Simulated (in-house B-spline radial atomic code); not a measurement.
# Ts⁴⁴⁺: excited configurations in jj coupling

Aim: the energies of several excited configurations of Ts⁴⁴⁺ above a reference configuration, each from its own self-consistent run.

Method: Dirac-Hartree-Fock, average of configuration, Fermi nucleus, basis-set limit. Code: in-house B-spline radial atomic code version 1.

## Step 1: Starting point

| Property | Result |
| --- | --- |
| element | tennessine (Z = 117) |
| charge | +44 |
| electrons | 73 |
| configuration | 1s2 2s2 2p6 3s2 3p6 3d10 4s2 4p6 4d10 4f14 5s2 5p6 5d-4 5d+1 |
| Hamiltonian | Dirac-Coulomb |
| nucleus | Fermi, rms radius 6.129 fm |

In configurations, a minus sign after the shell means j = l − 1/2 and a plus sign j = l + 1/2; the count of electrons follows.

The configuration is taken from the isoelectronic series, and need not be the lowest at this charge.

The run's settings:

```ini
Z = 117
electrons = 73.0
configuration = 1s2 2s2 2p6 3s2 3p6 3d10 4s2 4p6 4d10 4f14 5s2 5p6 5d-4 5d+1
hamiltonian = dirac
method = hf
spin_polarised = False
nucleus = fermi
rms_radius = 6.128898200322215
mass_number = 294
atomic_mass = 294.21084
speed_of_light = 137.035999084
```

The reference is known from an earlier run: -52486.498671 hartree in all. Up to eight levels, counted from the top:

```csv
orbital,occupation,energy (eV),<r> (bohr)
4d5/2,6,-3347.27,0.2502
4f5/2,6,-2809.42,0.2281
4f7/2,8,-2760.22,0.2331
5s1/2,2,-2440.00,0.3990
5p1/2,2,-2315.24,0.4010
5p3/2,4,-1957.55,0.4665
5d3/2,4,-1768.82,0.4737
5d5/2,1,-1713.89,0.4899
```

## Step 2: Configuration 1s2 2s2 2p6 3s2 3p6 3d10 4s2 4p6 4d10 4f14 5s2 5p6 5d-3 5d+1 6s1

Settings: those of step 1 with these lines changed.

```diff
@@ -2,3 +2,3 @@
 electrons = 73.0
-configuration = 1s2 2s2 2p6 3s2 3p6 3d10 4s2 4p6 4d10 4f14 5s2 5p6 5d-4 5d+1
+configuration = 1s2 2s2 2p6 3s2 3p6 3d10 4s2 4p6 4d10 4f14 5s2 5p6 5d-3 5d+1 6s1
 hamiltonian = dirac
```

Main fields of the result record, rounded:

```text
{
  "status": "converged",
  "scf [iteration, energy, orbital gradient]": [
    [1, -52168.0854759, 11.7],
    [2, -52444.4068796, 3.19],
    [3, -52469.5147923, 1.11],
    [4, -52472.6970692, 0.393],
    [5, -52473.0927072, 0.116],
    [6, -52473.1366234, 0.00255],
    [7, -52473.1366312, 0.000134],
    [8, -52473.1366312, 4.98e-06],
    [9, -52473.1366312, 5.96e-08]
  ],
  "energy [hartree]": {"total": -52473.1366312, "kinetic": 79605.9160907, "nuclear": -145187.541577, "coulomb": 13775.0617387, "exact_exchange": -666.572884069},
  "breit [hartree]": {"gaunt": 105.3511, "retardation": -10.40717, "frequency_dependence": -3.086333},
  "qed [hartree]": {"uehling": -43.68629, "wichmann_kroll": 2.813845},
  "recoil [hartree]": 0.04394817,
  "orbitals [hartree, bohr; first row names the columns]": [
    ["name", "occ", "eps", "<r>"],
    ["1s1/2", 2.0, -8047.0047, 0.0089872],
    ["2s1/2", 2.0, -1728.6994, 0.036792],
    ["2p1/2", 2.0, -1690.8717, 0.028063],
    ["2p3/2", 4.0, -1175.0949, 0.042384],
    ["3s1/2", 2.0, -515.15317, 0.09825],
    ["3p1/2", 2.0, -495.79959, 0.090293],
    ["3p3/2", 4.0, -368.88937, 0.1156],
    ["3d3/2", 4.0, -337.94394, 0.098378],
    ["3d5/2", 6.0, -317.6126, 0.10508],
    ["4s1/2", 2.0, -192.26404, 0.20995],
    ["4p1/2", 2.0, -182.50299, 0.20481],
    ["4p3/2", 4.0, -144.80285, 0.24831],
    ["4d3/2", 4.0, -129.476, 0.23893],
    ["4d5/2", 6.0, -123.50845, 0.25006],
    ["4f5/2", 6.0, -103.73631, 0.22792],
    ["4f7/2", 8.0, -101.94176, 0.23296],
    ["5s1/2", 2.0, -90.046917, 0.39821],
    ["5p1/2", 2.0, -85.32472, 0.40001],
    ["5p3/2", 4.0, -72.248127, 0.46596],
    ["5d3/2", 3.0, -65.30167, 0.47238],
    ["5d5/2", 1.0, -63.290737, 0.48882],
    ["6s1/2", 1.0, -51.618403, 0.66352]
  ],
  "sum_r [bohr^k]": {"-1": 1242.35, "1": 15.72045, "2": 5.46392},
  "energy_minus_base [hartree]": 13.3620402
}
```

Run time: 0.88 s. Hardware: 1 thread, shared host.

energy_minus_base is the energy less that of the reference run.

## Step 3: Configuration 1s2 2s2 2p6 3s2 3p6 3d10 4s2 4p6 4d10 4f-6 4f+7 5s2 5p6 5d-2 5d+3 9f+1

Settings: those of step 2 with these lines changed.

```diff
@@ -2,3 +2,3 @@
 electrons = 73.0
-configuration = 1s2 2s2 2p6 3s2 3p6 3d10 4s2 4p6 4d10 4f14 5s2 5p6 5d-3 5d+1 6s1
+configuration = 1s2 2s2 2p6 3s2 3p6 3d10 4s2 4p6 4d10 4f-6 4f+7 5s2 5p6 5d-2 5d+3 9f+1
 hamiltonian = dirac
```

Main fields:

```text
{
  "status": "converged",
  "scf [iteration, energy, orbital gradient]": [
    [1, -52091.1612698, 11.2],
    [2, -52369.0711677, 2.95],
    [3, -52392.1712613, 1.07],
    [4, -52395.1840085, 0.39],
    [5, -52395.5764775, 0.106],
    [6, -52395.6164354, 0.00229],
    [7, -52395.6164431, 0.000143],
    [8, -52395.6164431, 5.47e-06],
    [9, -52395.6164431, 6.29e-08]
  ],
  "energy [hartree]": {"total": -52395.6164431, "kinetic": 79509.7965684, "nuclear": -144849.068666, "coulomb": 13603.7137972, "exact_exchange": -660.058142661},
  "breit [hartree]": {"gaunt": 105.2726, "retardation": -10.40366, "frequency_dependence": -3.092585},
  "qed [hartree]": {"uehling": -43.6574, "wichmann_kroll": 2.812238},
  "recoil [hartree]": 0.04394215,
  "orbitals [hartree, bohr; first row names the columns]": [
    ["name", "occ", "eps", "<r>"],
    ["1s1/2", 2.0, -8049.7264, 0.0089872],
    ["2s1/2", 2.0, -1731.4079, 0.036793],
    ["2p1/2", 2.0, -1693.5591, 0.028063],
    ["2p3/2", 4.0, -1177.8541, 0.042386],
    ["3s1/2", 2.0, -517.9272, 0.098244],
    ["3p1/2", 2.0, -498.59187, 0.09029],
    ["3p3/2", 4.0, -371.62635, 0.11556],
    ["3d3/2", 4.0, -340.71367, 0.098372],
    ["3d5/2", 6.0, -320.35386, 0.10501],
    ["4s1/2", 2.0, -194.62241, 0.20957],
    ["4p1/2", 2.0, -184.8951, 0.20441],
    ["4p3/2", 4.0, -146.95194, 0.24754],
    ["4d3/2", 4.0, -131.67422, 0.23802],
    ["4d5/2", 6.0, -125.63809, 0.24902],
    ["4f5/2", 6.0, -106.07984, 0.22655],
    ["4f7/2", 7.0, -104.25192, 0.23159],
    ["5s1/2", 2.0, -91.586525, 0.39641],
    ["5p1/2", 2.0, -86.726273, 0.3975],
    ["5p3/2", 4.0, -73.754178, 0.4626],
    ["5d3/2", 2.0, -66.618917, 0.46853],
    ["5d5/2", 3.0, -64.599596, 0.48474],
    ["9f7/2", 1.0, -14.346318, 2.2251]
  ],
  "sum_r [bohr^k]": {"-1": 1239.456, "1": 17.47946, "2": 10.69475},
  "energy_minus_base [hartree]": 90.8822284
}
```

It took 1.9 s on 1 thread, shared host.

## Step 4: Configuration 1s2 2s2 2p6 3s2 3p6 3d10 4s2 4p6 4d10 4f-6 4f+7 5s2 5p6 5d-4 5d+1 5g-1

The run's settings:

```ini
Z = 117
electrons = 73.0
configuration = 1s2 2s2 2p6 3s2 3p6 3d10 4s2 4p6 4d10 4f-6 4f+7 5s2 5p6 5d-4 5d+1 5g-1
hamiltonian = dirac
method = hf
spin_polarised = False
nucleus = fermi
rms_radius = 6.128898200322215
mass_number = 294
atomic_mass = 294.21084
speed_of_light = 137.035999084
```

Main fields:

```text
{
  "status": "converged",
  "scf [iteration, energy, orbital gradient]": [
    [1, -52126.8507401, 10.6],
    [2, -52402.808616, 2.76],
    [3, -52427.3355011, 1.02],
    [4, -52430.4644944, 0.373],
    [5, -52430.8624888, 0.102],
    [6, -52430.9042777, 0.00237],
    [7, -52430.9042857, 0.000187],
    [8, -52430.9042857, 4.37e-06],
    [9, -52430.9042857, 4e-08]
  ],
  "energy [hartree]": {"total": -52430.9042857, "kinetic": 79551.3372078, "nuclear": -145035.991101, "coulomb": 13717.016488, "exact_exchange": -663.266880952},
  "breit [hartree]": {"gaunt": 105.3185, "retardation": -10.40323, "frequency_dependence": -3.088861},
  "qed [hartree]": {"uehling": -43.6554, "wichmann_kroll": 2.81211},
  "recoil [hartree]": 0.04394726,
  "orbitals [hartree, bohr; first row names the columns]": [
    ["name", "occ", "eps", "<r>"],
    ["1s1/2", 2.0, -8048.1138, 0.0089872],
    ["2s1/2", 2.0, -1729.808, 0.036794],
    ["2p1/2", 2.0, -1691.998, 0.028064],
    ["2p3/2", 4.0, -1176.2216, 0.042386],
    ["3s1/2", 2.0, -516.33762, 0.098242],
    ["3p1/2", 2.0, -497.02617, 0.090287],
    ["3p3/2", 4.0, -370.02058, 0.11556],
    ["3d3/2", 4.0, -339.19015, 0.098348],
    ["3d5/2", 6.0, -318.72483, 0.10501],
    ["4s1/2", 2.0, -193.01621, 0.20961],
    ["4p1/2", 2.0, -183.36149, 0.20438],
    ["4p3/2", 4.0, -145.35142, 0.24768],
    ["4d3/2", 4.0, -130.21098, 0.23782],
    ["4d5/2", 6.0, -123.99507, 0.24925],
    ["4f5/2", 6.0, -104.56526, 0.22689],
    ["4f7/2", 7.0, -102.63739, 0.23176],
    ["5s1/2", 2.0, -90.205676, 0.39741],
    ["5p1/2", 2.0, -85.64418, 0.39917],
    ["5p3/2", 4.0, -72.326401, 0.46451],
    ["5d3/2", 4.0, -65.431949, 0.47115],
    ["5d5/2", 1.0, -63.337076, 0.48742],
    ["5g7/2", 1.0, -45.610377, 0.49378]
  ],
  "sum_r [bohr^k]": {"-1": 1241.053, "1": 15.74619, "2": 5.403836},
  "energy_minus_base [hartree]": 55.5943857
}
```

Run time: 1.1 s. Hardware: 1 thread, shared host.

Radial density 4πr²n(r) and radial functions P(r) = rR(r):

```csv
r (bohr),4πr²n,4f7/2,5d5/2,5g7/2
0.000999,99.45,0.0000,0.0001,0.0000
0.00148,137.0,0.0000,0.0002,0.0000
0.00219,177.4,0.0000,0.0006,0.0000
0.00324,211.6,0.0000,0.0017,0.0000
0.00480,226.2,0.0001,0.0051,0.0000
0.00711,212.9,0.0004,0.0144,0.0000
0.0105,187.6,0.0016,0.0389,0.0000
0.0156,190.9,0.0066,0.1001,0.0001
0.0231,229.8,0.0253,0.2320,0.0003
0.0342,230.2,0.0880,0.4652,0.0018
0.0506,198.9,0.2699,0.7377,0.0087
0.0749,238.2,0.6978,0.7530,0.0373
0.111,200.8,1.4271,0.0876,0.1376
0.164,170.1,2.1163,-0.9292,0.4060
0.243,158.4,2.0589,-0.7327,0.9196
0.360,71.33,1.1305,1.0289,1.4733
0.533,35.61,0.2810,1.6800,1.4559
0.788,3.239,0.0225,0.6226,0.7000
1.17,0.02277,0.0003,0.0483,0.1079
1.73,1.027e-05,0.0000,0.0005,0.0031
```

Clear maxima of the radial density (full grid of the record): 0.0048, 0.028, 0.075, 0.20 bohr.

## Step 5: 1s2 2s2 2p6 3s2 3p6 3d10 4s2 4p6 4d10 4f14 5s2 5p6 5d+4 8s1

Settings: those of step 4 with these lines changed.

```diff
@@ -2,3 +2,3 @@
 electrons = 73.0
-configuration = 1s2 2s2 2p6 3s2 3p6 3d10 4s2 4p6 4d10 4f-6 4f+7 5s2 5p6 5d-4 5d+1 5g-1
+configuration = 1s2 2s2 2p6 3s2 3p6 3d10 4s2 4p6 4d10 4f14 5s2 5p6 5d+4 8s1
 hamiltonian = dirac
```

Main fields:

```text
{
  "status": "converged",
  "scf [iteration, energy, orbital gradient]": [
    [1, -52131.8893518, 11.1],
    [2, -52412.258695, 3.04],
    [3, -52436.3792355, 1.12],
    [4, -52439.4910828, 0.405],
    [5, -52439.8902512, 0.111],
    [6, -52439.9320887, 0.0024],
    [7, -52439.9320959, 0.000127],
    [8, -52439.9320959, 5.95e-06],
    [9, -52439.9320959, 7.35e-08]
  ],
  "energy [hartree]": {"total": -52439.9320959, "kinetic": 79545.0282301, "nuclear": -145025.120125, "coulomb": 13706.2863085, "exact_exchange": -666.126509307},
  "breit [hartree]": {"gaunt": 105.2344, "retardation": -10.40119, "frequency_dependence": -3.092333},
  "qed [hartree]": {"uehling": -43.66465, "wichmann_kroll": 2.812623},
  "recoil [hartree]": 0.04394003,
  "orbitals [hartree, bohr; first row names the columns]": [
    ["name", "occ", "eps", "<r>"],
    ["1s1/2", 2.0, -8048.2595, 0.0089872],
    ["2s1/2", 2.0, -1729.8411, 0.036791],
    ["2p1/2", 2.0, -1691.9867, 0.028061],
    ["2p3/2", 4.0, -1176.2814, 0.042383],
    ["3s1/2", 2.0, -516.17007, 0.098245],
    ["3p1/2", 2.0, -496.80537, 0.090288],
    ["3p3/2", 4.0, -369.91422, 0.1156],
    ["3d3/2", 4.0, -338.87594, 0.098392],
    ["3d5/2", 6.0, -318.68766, 0.10504],
    ["4s1/2", 2.0, -193.19639, 0.20992],
    ["4p1/2", 2.0, -183.35441, 0.20485],
    ["4p3/2", 4.0, -145.74257, 0.24816],
    ["4d3/2", 4.0, -130.25422, 0.2389],
    ["4d5/2", 6.0, -124.51653, 0.24981],
    ["4f5/2", 6.0, -104.6167, 0.22768],
    ["4f7/2", 8.0, -102.90214, 0.23279],
    ["5s1/2", 2.0, -90.79218, 0.39778],
    ["5p1/2", 2.0, -85.684455, 0.39861],
    ["5p3/2", 4.0, -73.194307, 0.46454],
    ["5d5/2", 4.0, -64.032632, 0.48709],
    ["8s1/2", 1.0, -24.268064, 1.3983]
  ],
  "sum_r [bohr^k]": {"-1": 1240.961, "1": 16.48307, "2": 7.179625},
  "energy_minus_base [hartree]": 46.5665756
}
```

It took 0.9 s on 1 thread, shared host.

## Step 6: Energies above the reference

| net move | configuration | energy above the reference (eV) | largest <r> (bohr) |
| --- | --- | --- | --- |
| 5d3/2 → 6s | 1s2 2s2 2p6 3s2 3p6 3d10 4s2 4p6 4d10 4f14 5s2 5p6 5d-3 5d+1 6s1 | 363.60 | 0.664 |
| 4×5d3/2 → 3×5d5/2, 8s | 1s2 2s2 2p6 3s2 3p6 3d10 4s2 4p6 4d10 4f14 5s2 5p6 5d+4 8s1 | 1267.14 | 1.40 |
| 4f7/2 → 5g7/2 | 1s2 2s2 2p6 3s2 3p6 3d10 4s2 4p6 4d10 4f-6 4f+7 5s2 5p6 5d-4 5d+1 5g-1 | 1512.80 | 0.494 |
| 4f7/2, 2×5d3/2 → 2×5d5/2, 9f7/2 | 1s2 2s2 2p6 3s2 3p6 3d10 4s2 4p6 4d10 4f-6 4f+7 5s2 5p6 5d-2 5d+3 9f+1 | 2473.03 | 2.23 |

What this shows: The lowest of them is 5d3/2 → 6s at 363.60 eV and the highest 4f7/2, 2×5d3/2 → 2×5d5/2, 9f7/2 at 2473.03 eV. Koopmans' estimate of the ionisation threshold is 1713.89 eV; 1 configuration exceeds it by over 2 % and could autoionise. Two partly filled shells share a symmetry and can mix in the average, which may lower the energy, for: 4f7/2, 2×5d3/2 → 2×5d5/2, 9f7/2. These are averages over configurations, without correlation, not spectroscopic levels.
